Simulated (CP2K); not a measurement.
# GFN0-xTB run of CHBF2S (SMILES FB(F)C=S)

What is the energy change on altering one bond length of CHBF2S at GFN0-xTB? 

Program for the calculation: CP2K 2026.2.

2 further runs of the same task are left out: 2 set aside as unsound or not needed.

### Step 1. Starting point

The species is CHBF2S (6 atoms), meant as a singlet with charge 0. SMILES: `FB(F)C=S`. Geometry: relaxed at GFN2-xTB.

Bond lengths: F1–B2 1.317 Å, B2–F3 1.311 Å, B2–C4 1.559 Å, C4–S5 1.627 Å, C4–H6 1.088 Å. Angles: F1–B2–F3 114.9°, F1–B2–C4 121.3°, F3–B2–C4 123.8°, B2–C4–S5 124.5°, B2–C4–H6 118.2°, S5–C4–H6 117.2°.

### Step 2. Energy and forces at GFN0-xTB

The input, mol.inp:

```
&GLOBAL
    PROJECT_NAME mol
    RUN_TYPE ENERGY_FORCE
    PRINT_LEVEL MEDIUM
&END GLOBAL

&FORCE_EVAL
    METHOD QUICKSTEP
    &DFT
        # Quickstep
        &QS
            METHOD XTB
            EPS_DEFAULT 1.0E-10
            &XTB
                GFN_TYPE 0
                CHECK_ATOMIC_CHARGES F
            &END XTB
        &END QS
        &POISSON
            PERIODIC NONE
            POISSON_SOLVER ANALYTIC
        &END POISSON
        &SCF
            SCF_GUESS ATOMIC
            EPS_SCF 1.0E-07
            MAX_SCF 150
            ADDED_MOS 8
            &DIAGONALIZATION
                ALGORITHM STANDARD
            &END DIAGONALIZATION
            &MIXING
                METHOD DIRECT_P_MIXING
                ALPHA 0.4
            &END MIXING
        &END SCF
        &PRINT
            &MOMENTS
                PERIODIC F
                REFERENCE COM
                MAX_MOMENT 1
            &END MOMENTS
            &MO ON
                ENERGIES T
                OCCUPATION_NUMBERS T
                NDIGITS 6
                &EACH
                    QS_SCF 0
                &END EACH
                ADD_LAST NUMERIC
            &END MO
            &HIRSHFELD OFF
            &END HIRSHFELD
        &END PRINT
    &END DFT
    # atoms, cell and kinds
    &SUBSYS
        # vacuum box
        &CELL
            ABC 17.7 19.3 19.1
            PERIODIC NONE
        &END CELL
        &COORD
            UNIT bohr
            F      1.5191508    -1.5778835     2.8081897
            B      0.5062765    -1.2796847     0.5548992
            F      0.3727107    -3.3431334    -0.8107681
            C     -0.4387755     1.3551982    -0.3608621
            S     -1.7341639     1.8857388    -3.0977147
            H     -0.2251987     2.9597646     0.9062749
        &END COORD
        &TOPOLOGY
            &CENTER_COORDINATES
            &END CENTER_COORDINATES
        &END TOPOLOGY
    &END SUBSYS
    # extra output
    &PRINT
        &FORCES ON
        &END FORCES
    &END PRINT
&END FORCE_EVAL
```

The run is started by

```console
$ OMP_NUM_THREADS=1 cp2k.psmp mol.inp > mol.out
```

Output:

```text
CP2K| version string:                                       CP2K version 2026.2
[...]
 GLOBAL| Method name                                                        CP2K
[...]
 GLOBAL| Run type                                                   ENERGY_FORCE
[...]
                             - Atoms:                                          6
[...]
                             - Spherical basis functions:                     27
[...]
 Number of electrons:                                                         28
[...]
 TB_DIPOLE| Moment [Debye]          0.69855003       0.01108033       1.62413752
 TB_DIPOLE| Derivative [a.u.]       0.00000000       0.00000000       0.00000000
[...]
 ENERGY| Total FORCE_EVAL ( QS ) energy [hartree]            -15.029730653935513
 FORCES| Atomic forces [hartree/bohr]
 FORCES|   Atom     x               y               z               |f|
 FORCES|      1  1.10214652E-02 -1.80444015E-03  2.52825468E-02   2.76393898E-02
 FORCES|      2 -1.06717476E-02  3.67567487E-02 -6.97654467E-03   3.89052304E-02
 FORCES|      3 -2.53004615E-03 -2.36171993E-02 -1.79227433E-02   2.97556375E-02
 FORCES|      4  5.91905857E-04 -1.53240032E-02 -6.00296340E-03   1.64684850E-02
 FORCES|      5  3.57319680E-04  2.01931742E-03  1.78214638E-03   2.71686693E-03
 FORCES|      6  1.23110301E-03  1.96957649E-03  3.83755826E-03   4.48572175E-03
 FORCES| Sum    -4.96564595E-17  3.70363462E-16 -1.96457434E-16
 FORCES| Total atomic force                                       4.22173402E-16
[...]
```

It took 0.26 s on 1 thread of Arm Neoverse V1, shared host.

### Step 3. The distorted shape, same level

The input, calc.inp:

```
&force_eval
   method QS
   &dft
      &qs
         method XTB
         eps_default 1.0E-10
         &xtb
            gfn_type 0
            check_atomic_charges F
         &end xtb
      &end qs
      &poisson
         periodic NONE
         poisson_solver ANALYTIC
      &end poisson
      &scf
         scf_guess ATOMIC
         eps_scf 1.0E-07
         max_scf 150
         added_mos 8
         &diagonalization
            algorithm STANDARD
         &end diagonalization
         &mixing
            method DIRECT_P_MIXING
            alpha 0.4
         &end mixing
      &end scf
      &print
         &moments
            periodic F
            reference COM
            max_moment 1
         &end moments
         &mo ON
            energies T
            occupation_numbers T
            ndigits 6
            &each
               qs_scf 0
            &end each
            add_last NUMERIC
         &end mo
         &hirshfeld OFF
         &end hirshfeld
      &end print
   &end dft
   &subsys
      &cell
         abc 17.7 19.4 19.1
         periodic NONE
      &end cell
      &coord
         UNIT bohr
         F      1.4977950    -1.7383250     2.6814874
         B      0.4849207    -1.4401263     0.4281968
         F      0.3513549    -3.5035749    -0.9374705
         C     -0.4601313     1.1947567    -0.4875645
         S     -1.7555197     1.7252973    -3.2244170
         H     -0.2251987     2.9597646     0.9062749
      &end coord
      &topology
         &center_coordinates
         &end center_coordinates
      &end topology
   &end subsys
   &print
      &forces ON
      &end forces
   &end print
&end force_eval

&global
   project_name calc
   run_type ENERGY_FORCE
   print_level MEDIUM
&end global
```

The run is started by

```console
$ OMP_NUM_THREADS=1 cp2k.psmp -i calc.inp -o calc.out
```

Output:

```text
CP2K| version string:                                       CP2K version 2026.2
[...]
 GLOBAL| Method name                                                        CP2K
[...]
 GLOBAL| Run type                                                   ENERGY_FORCE
[...]
                             - Atoms:                                          6
[...]
                             - Spherical basis functions:                     27
[...]
 Number of electrons:                                                         28
[...]
 TB_DIPOLE| Moment [Debye]          0.66508512      -0.18377541       1.45268201
 TB_DIPOLE| Derivative [a.u.]       0.00000000       0.00000000       0.00000000
[...]
 ENERGY| Total FORCE_EVAL ( QS ) energy [hartree]            -15.025198050365685
 FORCES| Atomic forces [hartree/bohr]
 FORCES|   Atom     x               y               z               |f|
 FORCES|      1  1.10282118E-02 -1.82968603E-03  2.52912919E-02   2.76517387E-02
 FORCES|      2 -1.03277411E-02  3.78825902E-02 -5.64418501E-03   3.96687497E-02
 FORCES|      3 -2.72477155E-03 -2.27219639E-02 -1.79285633E-02   2.90713847E-02
 FORCES|      4  3.12028742E-03  1.76664680E-02  1.57308654E-02   2.38600170E-02
 FORCES|      5  2.45221580E-03  2.47774614E-03  6.84567279E-03   7.68217575E-03
 FORCES|      6 -3.54820235E-03 -3.34751544E-02 -2.42950818E-02   4.15141747E-02
 FORCES| Sum     3.12250226E-17  4.85722573E-17  4.51028104E-17
 FORCES| Total atomic force                                       7.32702513E-17
[...]
```

Run time: 0.24 s. Hardware: 1 thread of Arm Neoverse V1, shared host.

### Step 4. Summary of results

At GFN0-xTB:

| quantity | value |
| --- | --- |
| first shape: total energy | -15.02973 Eh |
| first shape: dipole moment (from atomic charges alone) | 1.77 D |
| first shape: HOMO energy | -10.56 eV |
| first shape: LUMO energy | -9.16 eV |
| first shape: HOMO–LUMO gap | 1.41 eV |
| first shape: dispersion energy | -3.49 kJ/mol |
| first shape: largest force on an atom | 2.001 eV/Å |
| distorted shape: total energy | -15.02520 Eh |
| distorted shape: dipole moment (from atomic charges alone) | 1.61 D |
| distorted shape: HOMO energy | -10.60 eV |
| distorted shape: LUMO energy | -9.15 eV |
| distorted shape: HOMO–LUMO gap | 1.44 eV |
| distorted shape: dispersion energy | -3.49 kJ/mol |
| distorted shape: largest force on an atom | 2.135 eV/Å |
| energy change with the C4–H6 bond stretched from 1.088 to 1.197 Å | 0.123 eV |

With the C4–H6 bond stretched from 1.088 to 1.197 Å the energy rises by 0.12 eV (2.8 kcal/mol). The first shape isn't relaxed at this level, so the change isn't measured from a minimum. The largest force (first shape) is 2.00 eV/Å: the shape isn't a stationary point for this species at this level. The dipole (first shape) comes from point charges on the atoms alone, without atomic dipoles, so it is partial. The dipole (distorted shape) comes from point charges on the atoms alone, without atomic dipoles, so it is partial.
